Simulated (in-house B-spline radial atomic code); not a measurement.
**La: a test of the damping (share of the old matrix)**

Aim: see how the result and the number of iterations for La depend on the damping (share of the old matrix).

The numbers are computed with in-house B-spline radial atomic code version 1 (non-relativistic PBE, spin-polarised, spherical fractional occupations, point nucleus, basis-set limit), except any that are marked as measured or tabulated.

## 1. The system

| Quantity | Value |
| --- | --- |
| element | lanthanum (Z = 57) |
| charge | 0 |
| electrons | 57 |
| configuration | [Xe] 5d1 6s2 |
| Hamiltonian | non-relativistic |
| nucleus | point |

Outer shells as boxes (Hund's rule):

[Xe] 5d1 6s2
```
[Xe] core
5d [↑ ][  ][  ][  ][  ]
6s [↑↓]
```

Where spins are not typed, each open shell is filled with up spins first.

A run counts as converged when the orbital gradient is under the tolerance times 57 hartree (or under the basis's noise floor) and the energy moved by less than 1e-8 hartree times the root of its size. Energy differences under 2e-05 hartree are noise.

The run's settings:

```ini
Z = 57
electrons = 57.0
configuration = [Xe] 5d1 6s2
hamiltonian = nr
method = pbe,pbe
spin_polarised = True
knot_spacing = 0.22
spline_order = 8
gauss_points = 12
box_radius = 50
max_iterations = 70
damping = 0.5
damped_steps = 3
diis_vectors = 10
tolerance = 1e-08
start = Thomas-Fermi
```

The reference is known from an earlier run: -8223.319861 hartree in all. Up to eight levels, counted from the top:

| orbital | occupation | energy (eV) | <r> (bohr) |
| --- | --- | --- | --- |
| 4d down | 5 | -107.65 | 0.7635 |
| 5s up | 1 | -36.104 | 1.628 |
| 5s down | 1 | -35.741 | 1.623 |
| 5p up | 3 | -22.556 | 1.827 |
| 5p down | 3 | -22.110 | 1.821 |
| 5d up | 1 | -3.956 | 2.831 |
| 6s up | 1 | -3.589 | 4.565 |
| 6s down | 1 | -3.335 | 4.667 |

## 2. Damping (share of the old matrix) 0

Settings: those of step 1 with these lines changed.

```diff
@@ -11,3 +11,3 @@
 max_iterations = 70
-damping = 0.5
+damping = 0
 damped_steps = 3
```

Run with:

```console
$ python run_scf.py task.json out
```

The settings of every run stand in task.json; they run in order.

The program writes no log. Results of the run, from its result record (rounded, main fields):

```text
{
  "status": "converged",
  "scf [iteration, energy, orbital gradient]": [
    [1, -8214.47861949, 0.7],
    [2, -8217.7951491, 0.382],
    [3, -8217.3340757, 0.345],
    [4, -8219.52293496, 0.297],
    [5, -8219.21076436, 0.28],
    [6, -8223.26220793, 0.0273],
    [7, -8223.30710232, 0.0138],
    [8, -8223.31982477, 0.00131],
    [9, -8223.31985749, 0.000258],
    [10, -8223.3198606, 2.4e-05],
    [11, -8223.31986064, 1.95e-06],
    [12, -8223.31986064, 1.82e-07]
  ],
  "energy [hartree]": {"total": -8223.31986064, "kinetic": 8220.57613288, "nuclear": -19462.6927909, "coulomb": 3215.31003809, "xc": -196.513240679},
  "orbitals [hartree, bohr; first row names the columns]": [
    ["name", "occ", "eps", "<r>"],
    ["1s up", 1.0, -1356.9528, 0.026647],
    ["1s down", 1.0, -1356.9529, 0.026647],
    ["2s up", 1.0, -209.99123, 0.11422],
    ["2s down", 1.0, -209.99006, 0.11422],
    ["2p up", 3.0, -198.38607, 0.097111],
    ["2p down", 3.0, -198.38523, 0.097111],
    ["3s up", 1.0, -44.898972, 0.29977],
    ["3s down", 1.0, -44.898439, 0.29977],
    ["3p up", 3.0, -39.909767, 0.28974],
    ["3p down", 3.0, -39.909194, 0.28973],
    ["3d up", 5.0, -30.621218, 0.2605],
    ["3d down", 5.0, -30.620324, 0.2605],
    ["4s up", 1.0, -9.0264187, 0.68397],
    ["4s down", 1.0, -9.024954, 0.684],
    ["4p up", 3.0, -7.1814378, 0.70572],
    ["4p down", 3.0, -7.1800408, 0.70575],
    ["4d up", 5.0, -3.9575536, 0.76359],
    ["4d down", 5.0, -3.9560914, 0.7635],
    ["5s up", 1.0, -1.3267816, 1.6279],
    ["5s down", 1.0, -1.3134553, 1.6226],
    ["5p up", 3.0, -0.82891068, 1.8275],
    ["5p down", 3.0, -0.81252625, 1.8213],
    ["5d up", 1.0, -0.14537194, 2.8305],
    ["6s up", 1.0, -0.13188178, 4.5655],
    ["6s down", 1.0, -0.12255332, 4.6672]
  ],
  "sum_r [bohr^k]": {"-1": 341.4508, "1": 45.30508, "2": 99.14683},
  "energy_minus_base [hartree]": -1.09139364e-11
}
```

It took 0.3 s on 1 thread, shared host.

energy_minus_base is the energy less that of the reference run.

## 3. Damping (share of the old matrix) 0.2

Settings: those of step 2 with these lines changed.

```diff
@@ -11,3 +11,3 @@
 max_iterations = 70
-damping = 0
+damping = 0.2
 damped_steps = 3
```

Result record:

```text
{
  "status": "converged",
  "scf [iteration, energy, orbital gradient]": [
    [1, -8214.47861949, 0.7],
    [2, -8217.7951491, 0.382],
    [3, -8221.94859302, 0.187],
    [4, -8222.93331665, 0.0932],
    [5, -8222.95676405, 0.0855],
    [6, -8223.31857138, 0.00487],
    [7, -8223.31959688, 0.00203],
    [8, -8223.3198603, 0.000169],
    [9, -8223.31986056, 3.26e-05],
    [10, -8223.31986064, 1.52e-06],
    [11, -8223.31986064, 2.43e-07]
  ],
  "energy [hartree]": {"total": -8223.31986064, "kinetic": 8220.57611223, "nuclear": -19462.6927105, "coulomb": 3215.30997679, "xc": -196.513239168},
  "orbitals [hartree, bohr; first row names the columns]": [
    ["name", "occ", "eps", "<r>"],
    ["1s up", 1.0, -1356.9528, 0.026647],
    ["1s down", 1.0, -1356.9529, 0.026647],
    ["2s up", 1.0, -209.99123, 0.11422],
    ["2s down", 1.0, -209.99006, 0.11422],
    ["2p up", 3.0, -198.38607, 0.097111],
    ["2p down", 3.0, -198.38523, 0.097111],
    ["3s up", 1.0, -44.898974, 0.29977],
    ["3s down", 1.0, -44.89844, 0.29977],
    ["3p up", 3.0, -39.909768, 0.28974],
    ["3p down", 3.0, -39.909195, 0.28973],
    ["3d up", 5.0, -30.621219, 0.2605],
    ["3d down", 5.0, -30.620325, 0.2605],
    ["4s up", 1.0, -9.0264197, 0.68397],
    ["4s down", 1.0, -9.024955, 0.684],
    ["4p up", 3.0, -7.1814389, 0.70572],
    ["4p down", 3.0, -7.1800419, 0.70575],
    ["4d up", 5.0, -3.9575546, 0.76359],
    ["4d down", 5.0, -3.9560924, 0.7635],
    ["5s up", 1.0, -1.3267823, 1.6279],
    ["5s down", 1.0, -1.3134561, 1.6226],
    ["5p up", 3.0, -0.82891138, 1.8275],
    ["5p down", 3.0, -0.81252696, 1.8213],
    ["5d up", 1.0, -0.14537241, 2.8305],
    ["6s up", 1.0, -0.13188202, 4.5655],
    ["6s down", 1.0, -0.12255354, 4.6672]
  ],
  "sum_r [bohr^k]": {"-1": 341.4507, "1": 45.30509, "2": 99.14693},
  "energy_minus_base [hartree]": -9.09494702e-12
}
```

Wall time 0.24 s (1 thread, shared host).

## 4. Damping (share of the old matrix) 0.8

Settings: those of step 3 with these lines changed.

```diff
@@ -11,3 +11,3 @@
 max_iterations = 70
-damping = 0.2
+damping = 0.8
 damped_steps = 3
```

Result record:

```text
{
  "status": "converged",
  "scf [iteration, energy, orbital gradient]": [
    [1, -8214.47861949, 0.7],
    [2, -8217.7951491, 0.382],
    [3, -8220.75470453, 0.243],
    [4, -8222.17055323, 0.157],
    [5, -8221.95282087, 0.149],
    [6, -8223.29557522, 0.0177],
    [7, -8223.31630571, 0.00773],
    [8, -8223.31985008, 0.000615],
    [9, -8223.31985906, 0.000186],
    [10, -8223.31986063, 1.05e-05],
    [11, -8223.31986064, 9.38e-07],
    [12, -8223.31986064, 1.18e-07]
  ],
  "energy [hartree]": {"total": -8223.31986064, "kinetic": 8220.57612913, "nuclear": -19462.6927657, "coulomb": 3215.31001619, "xc": -196.51324021},
  "orbitals [hartree, bohr; first row names the columns]": [
    ["name", "occ", "eps", "<r>"],
    ["1s up", 1.0, -1356.9528, 0.026647],
    ["1s down", 1.0, -1356.9529, 0.026647],
    ["2s up", 1.0, -209.99123, 0.11422],
    ["2s down", 1.0, -209.99006, 0.11422],
    ["2p up", 3.0, -198.38607, 0.097111],
    ["2p down", 3.0, -198.38523, 0.097111],
    ["3s up", 1.0, -44.898973, 0.29977],
    ["3s down", 1.0, -44.898439, 0.29977],
    ["3p up", 3.0, -39.909767, 0.28974],
    ["3p down", 3.0, -39.909194, 0.28973],
    ["3d up", 5.0, -30.621218, 0.2605],
    ["3d down", 5.0, -30.620324, 0.2605],
    ["4s up", 1.0, -9.0264191, 0.68397],
    ["4s down", 1.0, -9.0249544, 0.684],
    ["4p up", 3.0, -7.1814382, 0.70572],
    ["4p down", 3.0, -7.1800412, 0.70575],
    ["4d up", 5.0, -3.9575539, 0.76359],
    ["4d down", 5.0, -3.9560918, 0.7635],
    ["5s up", 1.0, -1.3267819, 1.6279],
    ["5s down", 1.0, -1.3134557, 1.6226],
    ["5p up", 3.0, -0.82891098, 1.8275],
    ["5p down", 3.0, -0.81252655, 1.8213],
    ["5d up", 1.0, -0.14537215, 2.8305],
    ["6s up", 1.0, -0.13188189, 4.5655],
    ["6s down", 1.0, -0.12255343, 4.6672]
  ],
  "sum_r [bohr^k]": {"-1": 341.4508, "1": 45.30509, "2": 99.14688},
  "energy_minus_base [hartree]": -7.27595761e-12
}
```

Wall time 0.24 s (1 thread, shared host).

## 5. Damping (share of the old matrix) 0.95

Settings: those of step 4 with these lines changed.

```diff
@@ -11,3 +11,3 @@
 max_iterations = 70
-damping = 0.8
+damping = 0.95
 damped_steps = 3
```

Result record:

```text
{
  "status": "converged",
  "scf [iteration, energy, orbital gradient]": [
    [1, -8214.47861949, 0.7],
    [2, -8217.7951491, 0.382],
    [3, -8218.61973708, 0.347],
    [4, -8219.32777664, 0.315],
    [5, -8219.06498869, 0.29],
    [6, -8223.24464281, 0.0304],
    [7, -8223.30412248, 0.0155],
    [8, -8223.31982215, 0.00142],
    [9, -8223.31985891, 0.000216],
    [10, -8223.31986056, 2.99e-05],
    [11, -8223.31986064, 1.33e-06],
    [12, -8223.31986064, 1.88e-07]
  ],
  "energy [hartree]": {"total": -8223.31986064, "kinetic": 8220.57613261, "nuclear": -19462.692789, "coulomb": 3215.31003643, "xc": -196.51324064},
  "orbitals [hartree, bohr; first row names the columns]": [
    ["name", "occ", "eps", "<r>"],
    ["1s up", 1.0, -1356.9528, 0.026647],
    ["1s down", 1.0, -1356.9529, 0.026647],
    ["2s up", 1.0, -209.99123, 0.11422],
    ["2s down", 1.0, -209.99006, 0.11422],
    ["2p up", 3.0, -198.38607, 0.097111],
    ["2p down", 3.0, -198.38523, 0.097111],
    ["3s up", 1.0, -44.898972, 0.29977],
    ["3s down", 1.0, -44.898439, 0.29977],
    ["3p up", 3.0, -39.909767, 0.28974],
    ["3p down", 3.0, -39.909194, 0.28973],
    ["3d up", 5.0, -30.621218, 0.2605],
    ["3d down", 5.0, -30.620324, 0.2605],
    ["4s up", 1.0, -9.0264187, 0.68397],
    ["4s down", 1.0, -9.024954, 0.684],
    ["4p up", 3.0, -7.1814378, 0.70572],
    ["4p down", 3.0, -7.1800408, 0.70575],
    ["4d up", 5.0, -3.9575536, 0.76359],
    ["4d down", 5.0, -3.9560914, 0.7635],
    ["5s up", 1.0, -1.3267816, 1.6279],
    ["5s down", 1.0, -1.3134554, 1.6226],
    ["5p up", 3.0, -0.8289107, 1.8275],
    ["5p down", 3.0, -0.81252627, 1.8213],
    ["5d up", 1.0, -0.14537196, 2.8305],
    ["6s up", 1.0, -0.13188178, 4.5655],
    ["6s down", 1.0, -0.12255332, 4.6672]
  ],
  "sum_r [bohr^k]": {"-1": 341.4508, "1": 45.30508, "2": 99.14683},
  "energy_minus_base [hartree]": -9.09494702e-12
}
```

Run time: 0.3 s. Hardware: 1 thread, shared host.

## 6. Results

| run | outcome | iterations | energy less the reference (hartree) |
| --- | --- | --- | --- |
| reference | converged | 11 | 0 |
| damping (share of the old matrix) 0 | converged | 12 | below noise |
| damping (share of the old matrix) 0.2 | converged | 11 | below noise |
| damping (share of the old matrix) 0.8 | converged | 12 | below noise |
| damping (share of the old matrix) 0.95 | converged | 12 | below noise |

Of 4 changed inputs, 4 gave the reference energy within 2e-05 hartree. Among the runs that reach the reference energy the iterations number 11 to 12, against 11: this setting changes the number of steps, not the answer. No value tried here spoils the result.
